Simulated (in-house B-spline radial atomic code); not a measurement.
# Fl⁶⁰⁺: excited configurations

Aim: the energies of several excited configurations of Fl⁶⁰⁺ above a reference configuration, each from its own self-consistent run.

Method: Dirac-Hartree-Fock, average of configuration, Fermi nucleus, basis-set limit. Code: in-house B-spline radial atomic code version 1.

## 1. The atom as given

```
element       : flerovium (Z = 114)
charge        : +60
electrons     : 54
configuration : [Kr] 4d10 4f8
Hamiltonian   : Dirac-Coulomb
nucleus       : Fermi, rms radius 6.104 fm
```

Outer shells as boxes (Hund's rule):

[Kr] 4d10 4f8
```
[Kr] core
4d [↑↓][↑↓][↑↓][↑↓][↑↓]
4f [↑↓][↑ ][↑ ][↑ ][↑ ][↑ ][↑ ]
```

The boxes draw the filling by Hund's rule, which heavy ions in jj coupling don't follow; these runs average over all states of the configuration.

The configuration is taken from the isoelectronic series, and need not be the lowest at this charge.

The run's settings:

```ini
Z = 114
electrons = 54.0
configuration = [Kr] 4d10 4f8
hamiltonian = dirac
method = hf
spin_polarised = False
nucleus = fermi
rms_radius = 6.103572572549927
mass_number = 290
atomic_mass = 290.191875
speed_of_light = 137.035999084
```

From the earlier run of the reference: total energy -47111.449403 hartree. Levels, eight at most:

```csv
orbital,occupation,energy (eV),<r> (bohr)
3d5/2,6,-9510.96,0.1076
4s1/2,2,-6064.93,0.2160
4p1/2,2,-5814.54,0.2108
4p3/2,4,-4888.53,0.2486
4d3/2,4,-4502.07,0.2377
4d5/2,6,-4348.37,0.2474
4f5/2,3.42857,-3885.75,0.2228
4f7/2,4.57143,-3838.35,0.2272
```

## 2. [Kr] 4d10 4f7 6p1

Changes to the settings of step 1:

```diff
@@ -2,3 +2,3 @@
 electrons = 54.0
-configuration = [Kr] 4d10 4f8
+configuration = [Kr] 4d10 4f7 6p1
 hamiltonian = dirac
```

The program writes no log. Results of the run, from its result record (rounded, main fields):

```text
{
  "status": "converged",
  "scf [iteration, energy, orbital gradient]": [
    [1, -46853.4382153, 11.9],
    [2, -47031.3847913, 1.78],
    [3, -47037.4426662, 0.717],
    [4, -47038.4244747, 0.29],
    [5, -47038.6038217, 0.0577],
    [6, -47038.6115807, 0.000952],
    [7, -47038.6115821, 7.48e-06],
    [8, -47038.6115821, 6.64e-08]
  ],
  "energy [hartree]": {"total": -47038.6115821, "kinetic": 69525.596132, "nuclear": -125788.435152, "coulomb": 9785.66989601, "exact_exchange": -561.442458046},
  "breit [hartree]": {"gaunt": 92.77529, "retardation": -9.191829, "frequency_dependence": -2.751111},
  "qed [hartree]": {"uehling": -35.35891, "wichmann_kroll": 2.254449},
  "recoil [hartree]": 0.04310315,
  "orbitals [hartree, bohr; first row names the columns]": [
    ["name", "occ", "eps", "<r>"],
    ["1s1/2", 2.0, -7539.2932, 0.0094842],
    ["2s1/2", 2.0, -1644.5746, 0.038844],
    ["2p1/2", 2.0, -1605.7762, 0.029965],
    ["2p3/2", 4.0, -1163.6765, 0.043682],
    ["3s1/2", 2.0, -527.26998, 0.10287],
    ["3p1/2", 2.0, -508.4434, 0.094896],
    ["3p3/2", 4.0, -399.24459, 0.1187],
    ["3d3/2", 4.0, -370.17996, 0.1011],
    ["3d5/2", 6.0, -351.97967, 0.10748],
    ["4s1/2", 2.0, -224.82645, 0.21547],
    ["4p1/2", 2.0, -215.64189, 0.21021],
    ["4p3/2", 4.0, -181.37946, 0.24775],
    ["4d3/2", 4.0, -167.20544, 0.23673],
    ["4d5/2", 6.0, -161.5047, 0.24637],
    ["4f5/2", 3.0, -144.75648, 0.22155],
    ["4f7/2", 4.0, -142.99211, 0.22588],
    ["6p1/2", 0.33333, -73.384615, 0.61158],
    ["6p3/2", 0.66667, -66.5752, 0.67538]
  ],
  "sum_r [bohr^k]": {"-1": 1104.48, "1": 8.740759, "2": 2.293779},
  "energy_minus_base [hartree]": 72.8378206
}
```

It took 0.86 s on 1 thread, shared host.

energy_minus_base is the energy less that of the reference run.

## 3. [Kr] 4d10 4f7 6d1

Changes to the settings of step 2:

```diff
@@ -2,3 +2,3 @@
 electrons = 54.0
-configuration = [Kr] 4d10 4f7 6p1
+configuration = [Kr] 4d10 4f7 6d1
 hamiltonian = dirac
```

Main fields:

```text
{
  "status": "converged",
  "scf [iteration, energy, orbital gradient]": [
    [1, -46846.8669087, 11.9],
    [2, -47024.5340464, 1.72],
    [3, -47030.8662482, 0.68],
    [4, -47031.8831306, 0.267],
    [5, -47032.0659907, 0.0587],
    [6, -47032.0743119, 0.000902],
    [7, -47032.0743135, 6.38e-06],
    [8, -47032.0743135, 1.12e-07]
  ],
  "energy [hartree]": {"total": -47032.0743135, "kinetic": 69509.0043406, "nuclear": -125761.543784, "coulomb": 9781.81537619, "exact_exchange": -561.350245866},
  "breit [hartree]": {"gaunt": 92.72975, "retardation": -9.186463, "frequency_dependence": -2.746669},
  "qed [hartree]": {"uehling": -35.35446, "wichmann_kroll": 2.254092},
  "recoil [hartree]": 0.04310706,
  "orbitals [hartree, bohr; first row names the columns]": [
    ["name", "occ", "eps", "<r>"],
    ["1s1/2", 2.0, -7539.4719, 0.0094841],
    ["2s1/2", 2.0, -1644.6567, 0.038844],
    ["2p1/2", 2.0, -1605.8713, 0.029964],
    ["2p3/2", 4.0, -1163.7494, 0.043682],
    ["3s1/2", 2.0, -527.33091, 0.10288],
    ["3p1/2", 2.0, -508.50156, 0.094898],
    ["3p3/2", 4.0, -399.30467, 0.1187],
    ["3d3/2", 4.0, -370.24429, 0.1011],
    ["3d5/2", 6.0, -352.04431, 0.10748],
    ["4s1/2", 2.0, -224.88651, 0.21547],
    ["4p1/2", 2.0, -215.70109, 0.21022],
    ["4p3/2", 4.0, -181.4371, 0.24776],
    ["4d3/2", 4.0, -167.27492, 0.23672],
    ["4d5/2", 6.0, -161.57407, 0.24636],
    ["4f5/2", 3.0, -144.82374, 0.22155],
    ["4f7/2", 4.0, -143.05961, 0.22588],
    ["6d3/2", 0.4, -63.040568, 0.68142],
    ["6d5/2", 0.6, -61.819068, 0.69578]
  ],
  "sum_r [bohr^k]": {"-1": 1104.244, "1": 8.776622, "2": 2.349886},
  "energy_minus_base [hartree]": 79.3750892
}
```

Wall time 0.86 s (1 thread, shared host).

## 4. [Kr] 4d10 4f7 8p1

Changes to the settings of step 3:

```diff
@@ -2,3 +2,3 @@
 electrons = 54.0
-configuration = [Kr] 4d10 4f7 6d1
+configuration = [Kr] 4d10 4f7 8p1
 hamiltonian = dirac
```

Main fields:

```text
{
  "status": "converged",
  "scf [iteration, energy, orbital gradient]": [
    [1, -46819.5806219, 11.9],
    [2, -46998.4555505, 1.71],
    [3, -47004.4152503, 0.691],
    [4, -47005.3858338, 0.281],
    [5, -47005.5644537, 0.0563],
    [6, -47005.5720016, 0.000908],
    [7, -47005.572003, 7.7e-06],
    [8, -47005.572003, 9.02e-08]
  ],
  "energy [hartree]": {"total": -47005.572003, "kinetic": 69485.3879188, "nuclear": -125671.732085, "coulomb": 9741.86720202, "exact_exchange": -561.095038652},
  "breit [hartree]": {"gaunt": 92.71674, "retardation": -9.182935, "frequency_dependence": -2.748371},
  "qed [hartree]": {"uehling": -35.35674, "wichmann_kroll": 2.254264},
  "recoil [hartree]": 0.04308585,
  "orbitals [hartree, bohr; first row names the columns]": [
    ["name", "occ", "eps", "<r>"],
    ["1s1/2", 2.0, -7540.2862, 0.0094842],
    ["2s1/2", 2.0, -1645.494, 0.038843],
    ["2p1/2", 2.0, -1606.7087, 0.029964],
    ["2p3/2", 4.0, -1164.5848, 0.043681],
    ["3s1/2", 2.0, -528.11598, 0.10287],
    ["3p1/2", 2.0, -509.29402, 0.09489],
    ["3p3/2", 4.0, -400.07694, 0.11869],
    ["3d3/2", 4.0, -371.02886, 0.10109],
    ["3d5/2", 6.0, -352.82336, 0.10747],
    ["4s1/2", 2.0, -225.59268, 0.21542],
    ["4p1/2", 2.0, -216.4097, 0.21017],
    ["4p3/2", 4.0, -182.12446, 0.24767],
    ["4d3/2", 4.0, -167.9629, 0.23663],
    ["4d5/2", 6.0, -162.25645, 0.24626],
    ["4f5/2", 3.0, -145.52437, 0.22143],
    ["4f7/2", 4.0, -143.75758, 0.22575],
    ["8p1/2", 0.33333, -37.486598, 1.2069],
    ["8p3/2", 0.66667, -34.961643, 1.295]
  ],
  "sum_r [bohr^k]": {"-1": 1103.456, "1": 9.349624, "2": 3.602182},
  "energy_minus_base [hartree]": 105.8774
}
```

Wall time 0.9 s (1 thread, shared host).

## 5. Configuration [Kr] 4d9 4f8 8f1

Changes to the settings of step 4:

```diff
@@ -2,3 +2,3 @@
 electrons = 54.0
-configuration = [Kr] 4d10 4f7 8p1
+configuration = [Kr] 4d9 4f8 8f1
 hamiltonian = dirac
```

Main fields:

```text
{
  "status": "converged",
  "scf [iteration, energy, orbital gradient]": [
    [1, -46788.599294, 12.4],
    [2, -46973.5471249, 1.96],
    [3, -46979.7608019, 0.779],
    [4, -46980.7708052, 0.311],
    [5, -46980.9562115, 0.0646],
    [6, -46980.9641068, 0.00102],
    [7, -46980.9641087, 6.04e-06],
    [8, -46980.9641087, 1.53e-07]
  ],
  "energy [hartree]": {"total": -46980.9641087, "kinetic": 69449.6231813, "nuclear": -125613.457514, "coulomb": 9741.54924369, "exact_exchange": -558.679019763},
  "breit [hartree]": {"gaunt": 92.55375, "retardation": -9.160242, "frequency_dependence": -2.744296},
  "qed [hartree]": {"uehling": -35.3569, "wichmann_kroll": 2.254242},
  "recoil [hartree]": 0.04304902,
  "orbitals [hartree, bohr; first row names the columns]": [
    ["name", "occ", "eps", "<r>"],
    ["1s1/2", 2.0, -7540.7884, 0.0094841],
    ["2s1/2", 2.0, -1645.8018, 0.038839],
    ["2p1/2", 2.0, -1607.0765, 0.02996],
    ["2p3/2", 4.0, -1164.8364, 0.043672],
    ["3s1/2", 2.0, -527.98096, 0.10285],
    ["3p1/2", 2.0, -509.19655, 0.094869],
    ["3p3/2", 4.0, -399.92397, 0.11867],
    ["3d3/2", 4.0, -370.92343, 0.10117],
    ["3d5/2", 6.0, -352.69425, 0.10757],
    ["4s1/2", 2.0, -225.40296, 0.21549],
    ["4p1/2", 2.0, -216.18787, 0.21023],
    ["4p3/2", 4.0, -181.94696, 0.24781],
    ["4d3/2", 3.6, -167.92412, 0.23663],
    ["4d5/2", 5.4, -162.22928, 0.24625],
    ["4f5/2", 3.4286, -145.31808, 0.22163],
    ["4f7/2", 4.5714, -143.5577, 0.22596],
    ["8f5/2", 0.42857, -31.562746, 1.3514],
    ["8f7/2", 0.57143, -31.406217, 1.3588]
  ],
  "sum_r [bohr^k]": {"-1": 1102.945, "1": 9.424269, "2": 3.874854},
  "energy_minus_base [hartree]": 130.485294
}
```

Run time: 0.96 s. Hardware: 1 thread, shared host.

## 6. [Kr] 4d10 4f7 8f1

Changes to the settings of step 5:

```diff
@@ -2,3 +2,3 @@
 electrons = 54.0
-configuration = [Kr] 4d9 4f8 8f1
+configuration = [Kr] 4d10 4f7 8f1
 hamiltonian = dirac
```

Main fields:

```text
{
  "status": "converged",
  "scf [iteration, energy, orbital gradient]": [
    [1, -46815.1376697, 11.9],
    [2, -46994.5560595, 1.64],
    [3, -47000.1485482, 0.669],
    [4, -47001.0700204, 0.274],
    [5, -47001.2429683, 0.0538],
    [6, -47001.2498073, 0.000842],
    [7, -47001.2498085, 7.51e-06],
    [8, -47001.2498085, 9.92e-08]
  ],
  "energy [hartree]": {"total": -47001.2498085, "kinetic": 69476.7792282, "nuclear": -125656.621522, "coulomb": 9739.66334116, "exact_exchange": -561.070856371},
  "breit [hartree]": {"gaunt": 92.69004, "retardation": -9.179531, "frequency_dependence": -2.746475},
  "qed [hartree]": {"uehling": -35.35522, "wichmann_kroll": 2.254139},
  "recoil [hartree]": 0.04308305,
  "orbitals [hartree, bohr; first row names the columns]": [
    ["name", "occ", "eps", "<r>"],
    ["1s1/2", 2.0, -7540.3983, 0.0094841],
    ["2s1/2", 2.0, -1645.5581, 0.038843],
    ["2p1/2", 2.0, -1606.7819, 0.029964],
    ["2p3/2", 4.0, -1164.642, 0.04368],
    ["3s1/2", 2.0, -528.14766, 0.10287],
    ["3p1/2", 2.0, -509.32682, 0.09489],
    ["3p3/2", 4.0, -400.10764, 0.11869],
    ["3d3/2", 4.0, -371.06302, 0.10109],
    ["3d5/2", 6.0, -352.85629, 0.10747],
    ["4s1/2", 2.0, -225.62486, 0.21543],
    ["4p1/2", 2.0, -216.44136, 0.21018],
    ["4p3/2", 4.0, -182.15859, 0.24768],
    ["4d3/2", 4.0, -167.99885, 0.23664],
    ["4d5/2", 6.0, -162.29268, 0.24627],
    ["4f5/2", 3.0, -145.55859, 0.22143],
    ["4f7/2", 4.0, -143.79205, 0.22575],
    ["8f5/2", 0.42857, -31.570458, 1.3511],
    ["8f7/2", 0.57143, -31.414219, 1.3585]
  ],
  "sum_r [bohr^k]": {"-1": 1103.323, "1": 9.439439, "2": 3.882676},
  "energy_minus_base [hartree]": 110.199594
}
```

It took 0.92 s on 1 thread, shared host.

## 7. Energies above the reference

| net move | configuration | energy above the reference (eV) | largest <r> (bohr) |
| --- | --- | --- | --- |
| 4f → 6p | [Kr] 4d10 4f7 6p1 | 1982.02 | 0.675 |
| 4f → 6d | [Kr] 4d10 4f7 6d1 | 2159.91 | 0.696 |
| 4f → 8p | [Kr] 4d10 4f7 8p1 | 2881.07 | 1.30 |
| 4f → 8f | [Kr] 4d10 4f7 8f1 | 2998.68 | 1.36 |
| 4d → 8f | [Kr] 4d9 4f8 8f1 | 3550.69 | 1.36 |

Quantum defects of the promoted electron, δ = n − ζ/√(−2ε) with ζ = 61 and ε its orbital energy in hartree:

| promotion | δ |
| --- | --- |
| 4f → 6p | 0.801 |
| 4f → 6d | 0.536 |
| 4f → 8p | 0.791 |
| 4f → 8f | 0.312 |
| 4d → 8f | 0.311 |

**Reading.** At the bottom stands 4f → 6p (1982.02 eV), at the top 4d → 8f (3550.69 eV). Two partly filled shells share a symmetry and can mix in the average, which may lower the energy, for: 4f → 8f; 4d → 8f. These are averages over configurations, without correlation, not spectroscopic levels.
